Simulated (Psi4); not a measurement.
**SiCNF2 (SMILES N#C[Si](F)F) at U-r2SCAN/aug-cc-pVDZ**

Aim: the vertical ionisation energy of SiCNF2 at U-r2SCAN/aug-cc-pVDZ, from 2 runs. 

The results are computed with Psi4 1.11.

6 further runs of the same task are left out: 6 that didn't finish.

### Step 1. The structure to begin with

The species is SiCNF2 (5 atoms), meant as a doublet with charge 0. SMILES: `N#C[Si](F)F`. Geometry: relaxed at PBE0-D4/def2-TZVP.

Bond lengths: N1–C2 1.152 Å, C2–Si3 1.842 Å, Si3–F4 1.580 Å, Si3–F5 1.580 Å. Angles: N1–C2–Si3 172.4°, C2–Si3–F4 107.6°, C2–Si3–F5 107.6°, F4–Si3–F5 108.8°.

### Step 2. A single-point energy at U-r2SCAN/aug-cc-pVDZ

job.json reads:

```json
{
  "schema_name": "qcschema_input",
  "schema_version": 1,
  "molecule": {
    "schema_name": "qcschema_molecule",
    "schema_version": 2,
    "symbols": ["N", "C", "Si", "F", "F"],
    "geometry": [2.69493843, -2.0858797, 2.57815335, 1.40406651, -1.07034088, 1.14800862, -0.3643392, 0.40459036, -1.46170316, -3.12863057, -0.72263127, -1.43146754, -0.51192681, 3.33517764, -0.91141491],
    "molecular_charge": 0,
    "molecular_multiplicity": 2,
    "fix_symmetry": "c1"
  },
  "driver": "energy",
  "model": {
    "method": "r2scan",
    "basis": "aug-cc-pVDZ"
  },
  "keywords": {
    "reference": "uks",
    "puream": true,
    "e_convergence": 1e-09,
    "d_convergence": 1e-08,
    "scf_type": "pk",
    "dft_radial_points": 99,
    "dft_spherical_points": 590,
    "maxiter": 100,
    "scf_properties": ["LOWDIN_CHARGES", "MAYER_INDICES", "QUADRUPOLE"]
  }
}
```

Launch:

```sh
psi4 --qcschema job.json -n 1 --memory 2200MB
```

stdout:

```text
[...]
  Running in c1 symmetry.
[...]
  Nuclear repulsion =  200.026103029571544
[...]
  Multiplicity = 2
[...]
  Nalpha       = 23
  Nbeta        = 22
[...]
    Number of basis functions: 119
[...]
   @UKS iter   1:  -581.64496321202046   -3.57179e-01   6.67612e-03 DIIS/ADIIS
[...]
   @UKS iter  16:  -581.96193369720277   -1.39835e-11   6.27298e-09 DIIS
[...]
   @S^2 Observed:                7.523789405E-01
[...]
    Orbital Energies [Eh]
    ---------------------
    Alpha Occupied:
       1A    -65.995373     2A    -24.559576     3A    -24.559575
       4A    -14.220385     5A    -10.104064     6A     -5.350716
       7A     -3.694444     8A     -3.694318     9A     -3.692657
      10A     -1.219446    11A     -1.201928    12A     -0.909163
      13A     -0.609292    14A     -0.521381    15A     -0.505674
      16A     -0.471279    17A     -0.444066    18A     -0.440405
      19A     -0.427341    20A     -0.369188    21A     -0.356408
      22A     -0.354801    23A     -0.263216
    Alpha Virtual:
      24A     -0.084376    25A     -0.079010    26A      0.021811
[...]
  @UKS Final Energy:  -581.96193369720277
   => Energetics <=
    Nuclear Repulsion Energy =            200.0261030295715443
    One-Electron Energy =               -1201.6698988218472550
    Two-Electron Energy =                 473.7156456700819263
    DFT Exchange-Correlation Energy =     -54.0337835750090179
    Empirical Dispersion Energy =           0.0000000000000000
    VV10 Nonlocal Energy =                  0.0000000000000000
    Total Energy =                       -581.9619336972027668
[...]
 Multipole Moments:
 ------------------------------------------------------------------------------------
     Multipole            Electronic (a.u.)      Nuclear  (a.u.)        Total (a.u.)
 ------------------------------------------------------------------------------------
 L = 1.  Multiply by 2.5417464519 to convert [e a0] to [Debye]
 Dipole X            :         -1.7779396            1.5428249           -0.2351147
 Dipole Y            :          1.3548992           -1.0932037            0.2616955
 Dipole Z            :         -1.6261310            0.7669656           -0.8591653
 Magnitude           :                                                    0.9284011
 L = 2.  Multiply by 1.3450342976 to convert [e a0^2] to [Debye ang]
 Quadrupole XX       :       -179.9320348          152.5461821          -27.3858527
 Quadrupole XY       :         45.0087682          -43.5695689            1.4391993
[...]
```

The result, in JSON:

```text
{
 "driver": "energy",
 "model": {
  "method": "r2scan",
  "basis": "aug-cc-pVDZ"
 },
 "success": true,
 "return_result": -581.9619336972028,
 "properties": {
  "calcinfo_nbasis": 119,
  "calcinfo_nmo": 119,
  "calcinfo_nalpha": 23,
  "calcinfo_nbeta": 22,
  "calcinfo_natom": 5,
  "nuclear_repulsion_energy": 200.02610302957154,
  "return_energy": -581.9619336972028,
  "scf_one_electron_energy": -1201.6698988218473,
  "scf_two_electron_energy": 473.7156456700819,
  "scf_xc_energy": -54.03378357500902,
  "scf_dipole_moment": [-0.23511472777911102, 0.26169551764336196, -0.8591653462562951],
  "scf_total_energy": -581.9619336972028,
  "scf_iterations": 16
 }
}
```

Run time: 53 s. Hardware: 1 thread of Intel Xeon 6975P-C (Granite Rapids), shared host; peak memory 0.75 GiB.

### Step 3. The singlet cation: energy and gradient at r2SCAN/aug-cc-pVDZ

cf2nsi.dat reads:

```
memory 2200 MB

molecule m {
  1 1
  N      1.426100    -1.103800     1.364300
  C      0.743000    -0.566400     0.607500
  Si    -0.192800     0.214100    -0.773500
  F     -1.655600    -0.382400    -0.757500
  F     -0.270900     1.764900    -0.482300
  symmetry c1
  no_reorient
  no_com
}

set {
  basis aug-cc-pVDZ
  puream true
  e_convergence 1e-09
  d_convergence 1e-08
  scf_type pk
  dft_radial_points 99
  dft_spherical_points 590
}

gradient('r2scan')
print_variables()
```

Launch:

```sh
psi4 -i cf2nsi.dat -o cf2nsi.out -n 1
```

cf2nsi.out:

```text
[...]
  Running in c1 symmetry.
[...]
  Nuclear repulsion =  200.026103011271260
[...]
  Multiplicity = 1
[...]
  Nalpha       = 22
  Nbeta        = 22
[...]
    Number of basis functions: 119
[...]
   @RKS iter   1:  -581.30955157753942   -2.17678e-02   6.10456e-03 ADIIS/DIIS
[...]
   @RKS iter  14:  -581.57528051336124   -1.81899e-12   2.32043e-09 DIIS
[...]
    Orbital Energies [Eh]
    ---------------------
    Doubly Occupied:
       1A    -66.322401     2A    -24.819995     3A    -24.819994
       4A    -14.467412     5A    -10.352896     6A     -5.670065
       7A     -4.016214     8A     -4.011544     9A     -4.009746
      10A     -1.469360    11A     -1.451083    12A     -1.143432
      13A     -0.859804    14A     -0.767733    15A     -0.751293
      16A     -0.714604    17A     -0.686149    18A     -0.683625
      19A     -0.669728    20A     -0.594049    21A     -0.582822
      22A     -0.576765
[...]
  @RKS Final Energy:  -581.57528051336124
   => Energetics <=
    Nuclear Repulsion Energy =            200.0261030112712604
    One-Electron Energy =               -1189.8313806792698415
    Two-Electron Energy =                 461.8693204592423172
    DFT Exchange-Correlation Energy =     -53.6393233046049858
    Empirical Dispersion Energy =           0.0000000000000000
    VV10 Nonlocal Energy =                  0.0000000000000000
    Total Energy =                       -581.5752805133612355
[...]
 Multipole Moments:
 ------------------------------------------------------------------------------------
     Multipole            Electronic (a.u.)      Nuclear  (a.u.)        Total (a.u.)
 ------------------------------------------------------------------------------------
 L = 1.  Multiply by 2.5417464519 to convert [e a0] to [Debye]
 Dipole X            :         10.7094769          -10.5767971            0.1326798
 Dipole Y            :         -8.0114940            8.1539793            0.1424853
 Dipole Z            :         14.6971954          -16.6146611           -1.9174657
 Magnitude           :                                                    1.9273248
[...]
  -Total Gradient:
     Atom            X                  Y                   Z
    ------   -----------------  -----------------  -----------------
       1       -0.026209361542     0.021514703899    -0.036014757162
       2        0.017185408997    -0.019241821749     0.063657446267
       3        0.020572235348    -0.003906460466    -0.073050772307
       4       -0.001723354866     0.006655998093     0.023679102974
       5       -0.009451000272    -0.005316651207     0.022143548948
[...]
```

It took 48 s on 1 thread of Intel Xeon 6975P-C (Granite Rapids), shared host; peak memory 0.73 GiB.

### Step 4. What came out

At U-r2SCAN/aug-cc-pVDZ:

```
                                          quantity          value
                      doublet SiCNF2: total energy  -581.96193 Eh
                     doublet SiCNF2: dipole moment         2.36 D
doublet SiCNF2: HOMO energy (highest over α and β)       -7.16 eV
 doublet SiCNF2: LUMO energy (lowest over α and β)       -4.38 eV
                              doublet SiCNF2: ⟨S²⟩          0.752
                      singlet cation: total energy  -581.57528 Eh
                       singlet cation: HOMO energy      -15.69 eV
                       singlet cation: LUMO energy      -13.40 eV
                     singlet cation: HOMO–LUMO gap        2.29 eV
          singlet cation: largest force on an atom     3.908 eV/Å
vertical ionisation energy (to the singlet cation)      10.521 eV
```

What this shows: Removing an electron at fixed nuclei costs 10.52 eV (1015 kJ/mol). Only the singlet of the ionised species was computed; a triplet could lie lower.
